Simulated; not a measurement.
# Ge3Br: candidate structures

Aim: relax 2 candidate structures of Ge3Br by the same steps and rank them by energy.

Program: an electronic-structure code. Level of theory: DFT PBE, scalar-relativistic, plane waves, PAW. These are calculated values, not measurements.

2 further runs of the same task are left out: 2 that didn't finish.

## (1) Starting point

The structure is cubic, space group Pm-3m (No. 221). The conventional cell has a = 4.327 Å, b = 4.327 Å, c = 4.327 Å, α = 90.00°, β = 90.00°, γ = 90.00°. Around Ge (site symmetry 4/mmm) lie 8 Ge at 3.06 Å and 4 Br at 3.06 Å. Br (site symmetry m-3m) is surrounded by 12 Ge at 3.06 Å.

Coordinates:

```
CELL_PARAMETERS angstrom
4.32674 0.00000 0.00000
0.00000 4.32674 0.00000
0.00000 0.00000 4.32674
ATOMIC_POSITIONS crystal
Ge 0.00000 0.50000 0.50000
Ge 0.50000 0.00000 0.50000
Ge 0.50000 0.50000 0.00000
Br 0.00000 0.00000 0.00000
```

This is candidate A: Cu3Au (L1_2) type (Pm-3m, No. 221).

## (2) A first look at the start (candidate A)

input.yaml

```yaml
crystal:
  lattice:
    - [4.3267385772, 0.0, 0.0]
    - [0.0, 4.3267385772, 0.0]
    - [0.0, 0.0, 4.3267385772]
  atoms:
    - { symbol: Ge, position: [0.0, 0.5, 0.5] }
    - { symbol: Ge, position: [0.5, 0.0, 0.5] }
    - { symbol: Ge, position: [0.5, 0.5, 0.0] }
    - { symbol: Br, position: [0.0, 0.0, 0.0] }
basis:
  ecutwfc: 420
kpoints:
  mp_grid: { grid: [4, 4, 4] }
hamiltonian:
  xc: pbe
scf:
  occupations: { method: gaussian, width: 0.1 }
  lower_state_search: "off"
output:
  forces: true
  stress: true
  eigenvalues: true
```

The run is started by

```
$ dft run input.yaml --threads 1 --pin off --max-ram 2560MiB --backend cpu --events-out ev --progress --plain --runs-dir out
```

Log, cut to the lines that bear on the results:

```text
Warning: RAYON_NUM_THREADS=1 ignored (pool sized by the plan → 1); use --threads N
[...]
Pseudopotentials: kind: paw
Pseudopotential: Ge, paw, valence charge 14, recommended cutoff 420 eV (normal), Ge.paw
Pseudopotential: Br, paw, valence charge 7, recommended cutoff 420 eV (normal), Br.paw
Functional definition: PBE
[...]
Crystal: 4 atoms, lattice volume = 80.999 Å³
Basis set: ecut = 420 eV, 1575 PW (Γ), exchange–correlation on 60×60×60 points (8 copies of the dense FFT grid, shifted against one another)
Bands: 30, of which v1, the nominal top of the filled ones, is band 25 counted from 1 (24 counted from 0)
Symmetry: 48 space group operations
Space group: Pm-3m (ITA 221), of the structure as read, at distance tolerance 4.3e-5 Å
[...]
SCF converged after 6 iterations
Free energy (F): -15666.178395 eV
[...]
E sigma→0 (E₀):  -15666.176024 eV
Entropy (-TS):   -0.004742 eV (-1.185 meV/atom)
Fermi energy:    10.140104 eV
[...]
--- Forces (eV/Å), atoms counted from 1 ---
  atom   1  Ge     0.00000000     0.00000000     0.00000000
  atom   2  Ge     0.00000000    -0.00000000     0.00000000
  atom   3  Ge     0.00000000    -0.00000000     0.00000000
  atom   4  Br    -0.00000000    -0.00000000    -0.00000000
[...]
--- Stress (GPa, compression-positive) ---
        4.958531       0.000000       0.000000
       -0.000000       4.958531       0.000000
        0.000000       0.000000       4.958531
  P = ⅓ Tr σ = 4.9585 GPa (49.585 kbar)
--- Band table (eV; the first three rows and the last of 10) ---
[...]
```

It took 1.6 s on 1 thread of Arm Neoverse V1, shared host; peak memory 0.31 GiB.

The probe gives pressure 5.0 GPa, largest force 0.00 eV/Å, gap on this mesh none (metal). With stress or forces this large, a rough relaxation on a coarse mesh goes ahead of the careful one.

## (3) Coarse relaxation (candidate A)

input.yaml, as its differences from that of step 2:

```diff
@@ -23 +23,6 @@
   eigenvalues: true
+relax:
+  adjacent_minimum: "off"
+  f_tol: 0.04
+  max_steps: 70
+  cell: { stress_tol: 0.4 }
```

The run is started by

```
$ dft run input.yaml --threads 1 --pin off --max-ram 2560MiB --backend cpu --events-out ev --progress --plain --runs-dir out
```

Log:

```text
Warning: RAYON_NUM_THREADS=1 ignored (pool sized by the plan → 1); use --threads N
Engine: dft, aarch64-unknown-linux-gnu
Pseudopotentials: kind: paw
Pseudopotential: Ge, paw, valence charge 14, recommended cutoff 420 eV (normal), Ge.paw
Pseudopotential: Br, paw, valence charge 7, recommended cutoff 420 eV (normal), Br.paw
Functional definition: PBE
  parameter kappa = 0.804
  parameter beta = 0.06672455060314922
  exchange = pbe_x(kappa = kappa, mu = beta*pi^2/3)
  correlation = pbe_c(beta = beta)
Crystal: 4 atoms, lattice volume = 80.999 Å³
Basis set: ecut = 420 eV, 1575 PW (Γ), exchange–correlation on 60×60×60 points (8 copies of the dense FFT grid, shifted against one another)
Bands: 30, of which v1, the nominal top of the filled ones, is band 25 counted from 1 (24 counted from 0)
Symmetry: 48 space group operations
Space group: Pm-3m (ITA 221), of the structure as read, at distance tolerance 4.3e-5 Å
k-points: 10 of 64
Non-local potential: Ge, projectors of the file, l = 0: 2, l = 1: 2, l = 2: 3, l = 3: 1
Non-local potential: Br, projectors of the file, l = 0: 2, l = 1: 2, l = 2: 2
PAW form: soft (Blöchl's): semilocal exchange-correlation on the pseudo side does not see the compensation charge
PAW one-centre angular grid: Ge, 590 points (default); XC on 64 Gauss nodes
PAW one-centre angular grid: Br, 110 points (default); XC on 64 Gauss nodes
Initial density: superposition of atomic densities (neutral atoms: chi_scale 0, normalization atom), corrected by the library's trained network
Initial wavefunctions: pseudopotential atomic-orbital guess
Functional: x = pbe(κ = 0.804, μ = 0.2195149727645171), c = pbe(β = 0.06672455060314922)
SCF iter   1: F=—  HF=-15666.182929 eV  |F-HF|=—  |Δ(HF+E_count)|=         —  Δρ=3.52e-3  dr2=1.18e-2  ethr=1.77e-3  ⟨swp⟩=6.6  Hψ=1216  notcnv=0
preconditioner: auto → Resta (q_TF=auto, 2.509 Å⁻¹)  ε∞=3.0  [insulator: Δε(μ)=0.339 eV  Ē_g=20.186 eV  σ=0.100 eV  W_gap=0.57  n_scr=18 (ndim 8)  ℏωp=28.9 eV  f_vac=0.000  D(μ)=1.17/eV (n_scr^D=6)  ε∞_Penn≈3.0]
SCF iter   2: F=—  HF=-15666.178988 eV  |F-HF|=—  |Δ(HF+E_count)|=   3.94e-3  Δρ=1.97e-3  dr2=3.07e-3  ethr=2.40e-5  ⟨swp⟩=2.2  Hψ=485  notcnv=0
SCF iter   3: F=—  HF=-15666.178449 eV  |F-HF|=—  |Δ(HF+E_count)|=   5.38e-4  Δρ=4.18e-4  dr2=1.03e-4  ethr=6.27e-6  ⟨swp⟩=2.0  Hψ=479  notcnv=0
SCF iter   4: F=—  HF=-15666.178277 eV  |F-HF|=—  |Δ(HF+E_count)|=   1.72e-4  Δρ=1.15e-4  dr2=6.54e-6  ethr=2.11e-7  ⟨swp⟩=2.1  Hψ=539  notcnv=0
SCF iter   5: F=—  HF=-15666.178395 eV  |F-HF|=—  |Δ(HF+E_count)|=   1.18e-4  Δρ=3.27e-5  dr2=4.58e-7  ethr=1.33e-8  ⟨swp⟩=2.0  Hψ=531  notcnv=0
SCF iter   6: F=-15666.178395 eV  HF=-15666.178395 eV  |F-HF|=2.59e-9  |Δ(HF+E_count)|=   1.45e-7  Δρ=2.85e-6  dr2=4.42e-9  ethr=2.04e-10  ⟨swp⟩=8.5  Hψ=1258  notcnv=0
SCF 1 converged in 6 iterations: F = -15666.178395 eV  dr2 = 4.42e-9
relax step   1: F+E_penalty+E_count = -15666.17839525 eV  Δ(F+E_penalty+E_count) = +0.000e0 eV  max|allowed force component| = 2.912e-29 eV/Å  Δτ_max = 0.0000 Å  P = +4.959 GPa  Ω = 80.999 Å³  (6 SCF iters, dr2 threshold 1.00e-7 eV, accepted)
Crystal: 4 atoms, lattice volume = 90.714 Å³
Basis set: ecut = 420 eV, 1791 PW (Γ), exchange–correlation on 60×60×60 points (8 copies of the dense FFT grid, shifted against one another)
Initial density: handed on by an earlier stage of this run
Initial wavefunctions: those handed on with the density
iter 1 solved again at ethr=1.99e-4 eV; its pass at ethr=3.10e-3 eV (dr2=9.73e-2 eV) is discarded
SCF iter   1: F=—  HF=-15666.289072 eV  |F-HF|=—  |Δ(HF+E_count)|=         —  Δρ=5.24e-3  dr2=9.88e-2  ethr=1.99e-4  ⟨swp⟩=2.0  Hψ=1478  notcnv=0
preconditioner: auto → Resta (q_TF=auto, 2.462 Å⁻¹)  ε∞=2.9  [insulator: Δε(μ)=0.219 eV  Ē_g=19.803 eV  σ=0.100 eV  W_gap=0.73  n_scr=26 (ndim 8)  ℏωp=27.3 eV  f_vac=0.000  D(μ)=0.78/eV (n_scr^D=0)  ε∞_Penn≈2.9]
SCF iter   2: F=—  HF=-15666.261567 eV  |F-HF|=—  |Δ(HF+E_count)|=   2.75e-2  Δρ=1.89e-3  dr2=9.24e-3  ethr=1.99e-4  ⟨swp⟩=2.0  Hψ=354  notcnv=0
SCF iter   3: F=—  HF=-15666.258721 eV  |F-HF|=—  |Δ(HF+E_count)|=   2.85e-3  Δρ=8.68e-4  dr2=8.95e-4  ethr=1.89e-5  ⟨swp⟩=2.0  Hψ=391  notcnv=0
SCF iter   4: F=—  HF=-15666.258563 eV  |F-HF|=—  |Δ(HF+E_count)|=   1.58e-4  Δρ=3.27e-4  dr2=6.42e-5  ethr=1.83e-6  ⟨swp⟩=2.0  Hψ=544  notcnv=0
SCF iter   5: F=—  HF=-15666.258607 eV  |F-HF|=—  |Δ(HF+E_count)|=   4.41e-5  Δρ=1.06e-4  dr2=7.39e-6  ethr=1.31e-7  ⟨swp⟩=2.0  Hψ=535  notcnv=0
SCF iter   6: F=—  HF=-15666.258611 eV  |F-HF|=—  |Δ(HF+E_count)|=   3.77e-6  Δρ=2.71e-5  dr2=2.90e-7  ethr=8.16e-10  ⟨swp⟩=5.3  Hψ=1505  notcnv=0
SCF iter   7: F=-15666.258611 eV  HF=-15666.258611 eV  |F-HF|=1.05e-8  |Δ(HF+E_count)|=   5.82e-7  Δρ=3.97e-6  dr2=8.08e-9  ethr=5.91e-10  ⟨swp⟩=4.1  Hψ=1009  notcnv=0
SCF 2 converged in 7 iterations: F = -15666.258611 eV  dr2 = 8.08e-9
relax step   2: F+E_penalty+E_count = -15666.25861057 eV  Δ(F+E_penalty+E_count) = -8.022e-2 eV  max|allowed force component| = 1.072e-29 eV/Å  Δτ_max = 0.0000 Å  P = -1.610 GPa  Ω = 90.714 Å³  energy of the carried Pulay correction = -1.505e-3 eV  (7 SCF iters, dr2 threshold 4.00e-7 eV, accepted)
Crystal: 4 atoms, lattice volume = 88.123 Å³
Basis set: ecut = 420 eV, 1743 PW (Γ), exchange–correlation on 60×60×60 points (8 copies of the dense FFT grid, shifted against one another)
iter 1 solved again at ethr=1.26e-5 eV; its pass at ethr=3.10e-3 eV (dr2=6.15e-3 eV) is discarded
SCF iter   1: F=—  HF=-15666.275849 eV  |F-HF|=—  |Δ(HF+E_count)|=         —  Δρ=1.36e-3  dr2=6.30e-3  ethr=1.26e-5  ⟨swp⟩=2.0  Hψ=1477  notcnv=0
preconditioner: auto → Resta (q_TF=auto, 2.474 Å⁻¹)  ε∞=2.9  [insulator: Δε(μ)=0.208 eV  Ē_g=19.921 eV  σ=0.100 eV  W_gap=0.55  n_scr=26 (ndim 8)  ℏωp=27.7 eV  f_vac=0.000  D(μ)=1.19/eV (n_scr^D=6)  ε∞_Penn≈2.9]
SCF iter   2: F=—  HF=-15666.274152 eV  |F-HF|=—  |Δ(HF+E_count)|=   1.70e-3  Δρ=4.46e-4  dr2=4.43e-4  ethr=1.26e-5  ⟨swp⟩=2.0  Hψ=349  notcnv=0
preconditioner: auto → Kerker (q_TF=auto, 2.474 Å⁻¹)  [metal: Δε(μ)=0.136 eV  Ē_g=19.927 eV  σ=0.100 eV  W_gap=0.49  n_scr=26 (ndim 8)  ℏωp=27.7 eV  f_vac=0.000  D(μ)=1.04/eV (n_scr^D=6)]
SCF iter   3: F=—  HF=-15666.274024 eV  |F-HF|=—  |Δ(HF+E_count)|=   1.28e-4  Δρ=2.53e-4  dr2=8.04e-5  ethr=9.03e-7  ⟨swp⟩=2.5  Hψ=428  notcnv=0
SCF iter   4: F=—  HF=-15666.274117 eV  |F-HF|=—  |Δ(HF+E_count)|=   9.30e-5  Δρ=9.56e-5  dr2=7.55e-6  ethr=1.64e-7  ⟨swp⟩=2.0  Hψ=546  notcnv=0
SCF iter   5: F=—  HF=-15666.274113 eV  |F-HF|=—  |Δ(HF+E_count)|=   4.24e-6  Δρ=2.94e-5  dr2=5.14e-7  ethr=1.54e-8  ⟨swp⟩=2.0  Hψ=543  notcnv=0
SCF iter   6: F=-15666.274113 eV  HF=-15666.274113 eV  |F-HF|=3.23e-8  |Δ(HF+E_count)|=   2.50e-7  Δρ=6.89e-6  dr2=2.92e-8  ethr=8.16e-10  ⟨swp⟩=5.6  Hψ=1174  notcnv=0
SCF 3 converged in 6 iterations: F = -15666.274113 eV  dr2 = 2.92e-8
relax step   3: F+E_penalty+E_count = -15666.27411286 eV  Δ(F+E_penalty+E_count) = -1.550e-2 eV  max|allowed force component| = 1.011e-29 eV/Å  Δτ_max = 0.0000 Å  P = -0.223 GPa  Ω = 88.123 Å³  energy of the carried Pulay correction = -1.120e-3 eV  (6 SCF iters, dr2 threshold 4.00e-7 eV, accepted)
Initial wavefunctions: pseudopotential atomic-orbital guess (no wavefunctions were taken with the density)
iter 1 solved again at ethr=2.38e-7 eV; its pass at ethr=3.10e-3 eV (dr2=1.17e-4 eV) is discarded
SCF iter   1: F=—  HF=-15666.255087 eV  |F-HF|=—  |Δ(HF+E_count)|=         —  Δρ=1.87e-3  dr2=6.85e-5  ethr=2.38e-7  ⟨swp⟩=3.1  Hψ=1955  notcnv=0
preconditioner: auto → Resta (q_TF=auto, 2.474 Å⁻¹)  ε∞=2.9  [insulator: Δε(μ)=0.143 eV  Ē_g=19.926 eV  σ=0.100 eV  W_gap=0.51  n_scr=26 (ndim 8)  ℏωp=27.7 eV  f_vac=0.000  D(μ)=0.97/eV (n_scr^D=6)  ε∞_Penn≈2.9]
SCF iter   2: F=—  HF=-15666.270322 eV  |F-HF|=—  |Δ(HF+E_count)|=   1.52e-2  Δρ=9.43e-4  dr2=1.71e-5  ethr=1.40e-7  ⟨swp⟩=2.0  Hψ=386  notcnv=0
SCF iter   3: F=—  HF=-15666.275244 eV  |F-HF|=—  |Δ(HF+E_count)|=   4.92e-3  Δρ=5.27e-5  dr2=7.63e-7  ethr=3.49e-8  ⟨swp⟩=2.0  Hψ=392  notcnv=0
SCF iter   4: F=—  HF=-15666.275259 eV  |F-HF|=—  |Δ(HF+E_count)|=   1.52e-5  Δρ=5.64e-6  dr2=1.22e-8  ethr=1.56e-9  ⟨swp⟩=2.1  Hψ=412  notcnv=0
SCF iter   5: F=—  HF=-15666.275260 eV  |F-HF|=—  |Δ(HF+E_count)|=   9.13e-8  Δρ=1.81e-6  dr2=2.65e-9  ethr=5.22e-12  ⟨swp⟩=5.8  Hψ=1256  notcnv=0
SCF iter   6: F=-15666.275260 eV  HF=-15666.275260 eV  |F-HF|=2.96e-10  |Δ(HF+E_count)|=  3.80e-10  Δρ=8.18e-7  dr2=7.56e-10  ethr=5.22e-12  ⟨swp⟩=3.9  Hψ=882  notcnv=0
SCF 4 converged in 6 iterations: F = -15666.275260 eV  dr2 = 7.56e-10
relax step   4: F+E_penalty+E_count = -15666.27525958 eV  Δ(F+E_penalty+E_count) = -1.147e-3 eV  max|allowed force component| = 6.179e-30 eV/Å  Δτ_max = 0.0000 Å  P = -0.213 GPa  Ω = 88.123 Å³  stress off target by 2.13e-1 GPa  SCF on the basis re-selected at this cell (its energy is not comparable with the rows above)  (6 SCF iters)
basis re-selected at this cell: Δ(F+E_penalty+E_count) = -1.147e-3 eV, ΔP = +0.009 GPa vs the last step (what re-selecting the basis moved, of the pressure what is left beyond the Pulay correction that the steps carried, after the strain that the cell walked since its last selection, with what the two solves' SCF thresholds leave and, on support functions, any second-order correction that the steps lacked; it is no measure of the basis error at this ecutwfc). This SCF's stress stands 2.13e-1 GPa from its target on what of the cell is left free (relax.cell.stress_tol is 4.00e-1 GPa) and its largest allowed force component is 6.18e-30 eV/Å (relax.f_tol is 4.00e-2 eV/Å): within both
SCF converged after 6 iterations
Free energy (F): -15666.275260 eV
Harris-Foulkes:  -15666.275260 eV  (|F-HF|=2.96e-10)
Internal energy: -15666.270402 eV  (E = F + TS)
E sigma→0 (E₀):  -15666.272831 eV
Entropy (-TS):   -0.004857 eV (-1.214 meV/atom)
Fermi energy:    9.034059 eV
--- Per-component energies (eV) ---
  E_band       = -425.255456
  E_kinetic    = 458.766882
  E_local      = -7161.146189  (includes V_loc(G=0)·N_el)
  E_nonlocal   = 1311.899429
  E_hartree    = 3090.527333
  E_xc         = -488.020870
  E_vxc        = -292.748913  (∫ρ·V_xc dr)
  E_paw        = -8291.601076  (= ΣΔE_a)
  E_vpaw       = -923.082595  (= ΣTr[D̂ρ^β])
  E_aug_tail   = 0.000738  (compensation charges beyond the density's cutoff)
  E_ewald      = -4586.696649
  E_smearing   = -0.004857  (= −TS)
  E_closure    = 0.000000  (closes the sum)
  Σ components = -15666.275260   (vs F -15666.275260, Δ=0.00e0)
--- Forces (eV/Å), atoms counted from 1 ---
  atom   1  Ge    -0.00000000     0.00000000    -0.00000000
  atom   2  Ge     0.00000000     0.00000000    -0.00000000
  atom   3  Ge     0.00000000    -0.00000000    -0.00000000
  atom   4  Br    -0.00000000    -0.00000000    -0.00000000
  max |Σ_I F_I| component: 8.81e-30 eV/Å
--- Stress (GPa, compression-positive) ---
       -0.213420      -0.000000       0.000000
       -0.000000      -0.213420      -0.000000
        0.000000      -0.000000      -0.213420
  P = ⅓ Tr σ = -0.2134 GPa (-2.134 kbar)
--- Band table (eV; the first three rows and the last of 10) ---
  k-point 0: bands = ["-16.0538", "-16.0538", "-16.0415", "-16.0415", "-16.0415", "-16.0136", "-16.0136", "-16.0136", "-16.0058", "-15.9935", "-15.9406", "-15.9406", "-15.9362", "-15.9362", "-15.9362", "-7.5418", "-1.3089", "2.9574", "2.9574", "3.6195", "3.6195", "3.6195", "8.4048", "8.4048", "8.4048", "11.1544", "11.1544", "11.1544", "13.7112", "14.4549"]
  k-point 1: bands = ["-16.0532", "-16.0475", "-16.0389", "-16.0389", "-16.0388", "-16.0163", "-16.0115", "-16.0047", "-16.0047", "-15.9862", "-15.9488", "-15.9488", "-15.9466", "-15.9404", "-15.9362", "-7.4481", "-1.3953", "1.4062", "3.1273", "3.9206", "3.9206", "5.4788", "7.8774", "7.8774", "8.2882", "9.6332", "10.6180", "10.6180", "13.2590", "13.8998"]
  k-point 2: bands = ["-16.0525", "-16.0377", "-16.0372", "-16.0372", "-16.0352", "-16.0207", "-16.0198", "-15.9788", "-15.9788", "-15.9775", "-15.9775", "-15.9748", "-15.9567", "-15.9402", "-15.9362", "-7.3475", "-1.5458", "0.8505", "3.3242", "4.3397", "4.3397", "5.7740", "7.0944", "7.0944", "8.6693", "10.3904", "10.5555", "10.7573", "10.7573", "12.9014"]
  k-point 9: bands = ["-16.0604", "-16.0454", "-16.0454", "-16.0454", "-16.0256", "-16.0256", "-15.9966", "-15.9966", "-15.9966", "-15.9582", "-15.9582", "-15.9582", "-15.9493", "-15.9493", "-15.9493", "-7.0995", "1.1173", "1.1173", "1.1173", "2.6573", "2.6573", "2.6573", "4.2106", "10.1827", "10.1827", "10.1827", "14.6333", "14.6333", "14.6333", "14.6726"]
--- Relaxed structure (3 steps of the walk, 3 accepted, 1 SCFs on fresh bases) ---
  F+E_penalty+E_count = -15666.27525958 eV   max|allowed force component| = 6.179e-30 eV/Å   (the final SCF, on the basis selected at the relaxed cell)
  cell:  # Å, volume = 88.1233 Å³
    - [4.450036631964124, 1.0913603018194335e-33, -1.7975346147614202e-33]
    - [8.345696425678023e-34, 4.450036631964124, -1.925929944387236e-34]
    - [2.5679065925163143e-34, -1.925929944387236e-34, 4.450036631964124]
  atoms:
    - { symbol: Ge, position: [-9.273391445363637e-36, 0.5, 0.5] }
    - { symbol: Ge, position: [0.5, 4.1730261503999136e-36, 0.5] }
    - { symbol: Ge, position: [0.5, 0.5, 6.491374011737027e-36] }
    - { symbol: Br, position: [-2.411081775792097e-35, 4.173026150404987e-36, -4.636695722674011e-36] }
```

It took 7.5 s on 1 thread of Arm Neoverse V1, shared host; peak memory 0.33 GiB.

The steps of the relaxation:

| step | energy from step 1 (eV/cell) | largest force component (eV/Å) | pressure (GPa) | volume (Å³) |
| --- | --- | --- | --- | --- |
| 1 | 0.0000 | 0.0000 | 4.96 | 81.00 |
| 2 | -0.0802 | 0.0000 | -1.61 | 90.71 |
| 3 | -0.0957 | 0.0000 | -0.22 | 88.12 |
| 4 | -0.0969 | 0.0000 | -0.21 | 88.12 |

Step 1 is the start. Step 4 repeats the geometry before it on a plane-wave basis chosen anew for that cell, so its energy need not be comparable with the rows above.

|  | before | after | change |
| --- | --- | --- | --- |
| a (Å) | 4.327 | 4.450 | +2.8 % |
| b (Å) | 4.327 | 4.450 | +2.8 % |
| c (Å) | 4.327 | 4.450 | +2.8 % |
| volume (Å³/atom) | 20.25 | 22.03 | +8.8 % |
| shortest distance (Å) | 3.059 | 3.147 | +2.8 % |
| space group (0.01 Å) | Pm-3m | Pm-3m | same |

Forces and stress were held to the start's 48 operations: a distortion of lower symmetry was not tested.

## (4) Full relaxation (candidate A)

input.yaml

```yaml
crystal:
  lattice:
    - [4.450036632, 0.0, 0.0]
    - [0.0, 4.450036632, 0.0]
    - [0.0, 0.0, 4.450036632]
  atoms:
    - { symbol: Ge, position: [0.0, 0.5, 0.5] }
    - { symbol: Ge, position: [0.5, 0.0, 0.5] }
    - { symbol: Ge, position: [0.5, 0.5, 0.0] }
    - { symbol: Br, position: [0.0, 0.0, 0.0] }
basis:
  ecutwfc: 420
kpoints:
  mp_grid: { grid: [10, 10, 10] }
hamiltonian:
  xc: pbe
scf:
  occupations: { method: gaussian, width: 0.1 }
output:
  forces: true
  stress: true
  eigenvalues: true
relax:
  adjacent_minimum: "off"
  f_tol: 0.01
  max_steps: 80
  cell: { stress_tol: 0.05 }
```

The run is started by

```
$ dft run input.yaml --threads 1 --pin off --max-ram 2560MiB --backend cpu --events-out ev --progress --plain --runs-dir out
```

Log, cut to the lines that bear on the results:

```text
Warning: RAYON_NUM_THREADS=1 ignored (pool sized by the plan → 1); use --threads N
[...]
Pseudopotentials: kind: paw
Pseudopotential: Ge, paw, valence charge 14, recommended cutoff 420 eV (normal), Ge.paw
Pseudopotential: Br, paw, valence charge 7, recommended cutoff 420 eV (normal), Br.paw
Functional definition: PBE
[...]
Crystal: 4 atoms, lattice volume = 88.123 Å³
[...]
--- Relaxed structure (1 steps of the walk, 1 accepted, 1 SCFs on fresh bases) ---
  F+E_penalty+E_count = -15666.13730678 eV   max|allowed force component| = 3.254e-29 eV/Å   (the final SCF, on the basis selected at the relaxed cell)
  cell:  # Å, volume = 88.1233 Å³
    - [4.450036632, 0.0, 0.0]
    - [0.0, 4.450036632, 0.0]
    - [0.0, 0.0, 4.450036632]
  atoms:
    - { symbol: Ge, position: [0.0, 0.5, 0.5] }
    - { symbol: Ge, position: [0.5, 0.0, 0.5] }
    - { symbol: Ge, position: [0.5, 0.5, 0.0] }
    - { symbol: Br, position: [0.0, 0.0, 0.0] }
```

It took 19 s on 1 thread of Arm Neoverse V1, shared host; peak memory 0.4 GiB.

Relaxation path:

| step | energy from step 1 (eV/cell) | largest force component (eV/Å) | pressure (GPa) | volume (Å³) |
| --- | --- | --- | --- | --- |
| 1 | 0.0000 | 0.0000 | 0.03 | 88.12 |
| 2 | 0.0000 | 0.0000 | 0.03 | 88.12 |

Step 1 is the start. Step 2 repeats the geometry before it on a plane-wave basis chosen anew for that cell, so its energy need not be comparable with the rows above.

|  | before | after | change |
| --- | --- | --- | --- |
| a (Å) | 4.450 | 4.450 | 0.0 % |
| b (Å) | 4.450 | 4.450 | 0.0 % |
| c (Å) | 4.450 | 4.450 | 0.0 % |
| volume (Å³/atom) | 22.03 | 22.03 | 0.0 % |
| shortest distance (Å) | 3.147 | 3.147 | 0.0 % |
| space group (0.01 Å) | Pm-3m | Pm-3m | same |

Forces and stress were held to the start's 48 operations: a distortion of lower symmetry was not tested.

## (5) Candidate B: Li3N type (P6/mmm, No. 191)

It takes space group P6/mmm (No. 191, hexagonal). The conventional cell has a = 4.561 Å, b = 4.561 Å, c = 4.814 Å, α = 90.00°, β = 90.00°, γ = 120.00°. Ge (site symmetry 6/mmm) has 2 Br at 2.41 Å as nearest neighbours. Ge (site symmetry -6m2) is surrounded by 3 Br at 2.63 Å and 3 Ge at 2.63 Å. Around Br (site symmetry 6/mmm) lie 8 Ge at 2.41 to 2.63 Å.

```
CELL_PARAMETERS angstrom
4.56139 0.00000 0.00000
-2.28069 3.95028 0.00000
0.00000 0.00000 4.81407
ATOMIC_POSITIONS crystal
Ge 0.00000 0.00000 0.50000
Ge 0.33333 0.66667 0.00000
Ge 0.66667 0.33333 0.00000
Br 0.00000 0.00000 0.00000
```

[end of part 1 of 2]
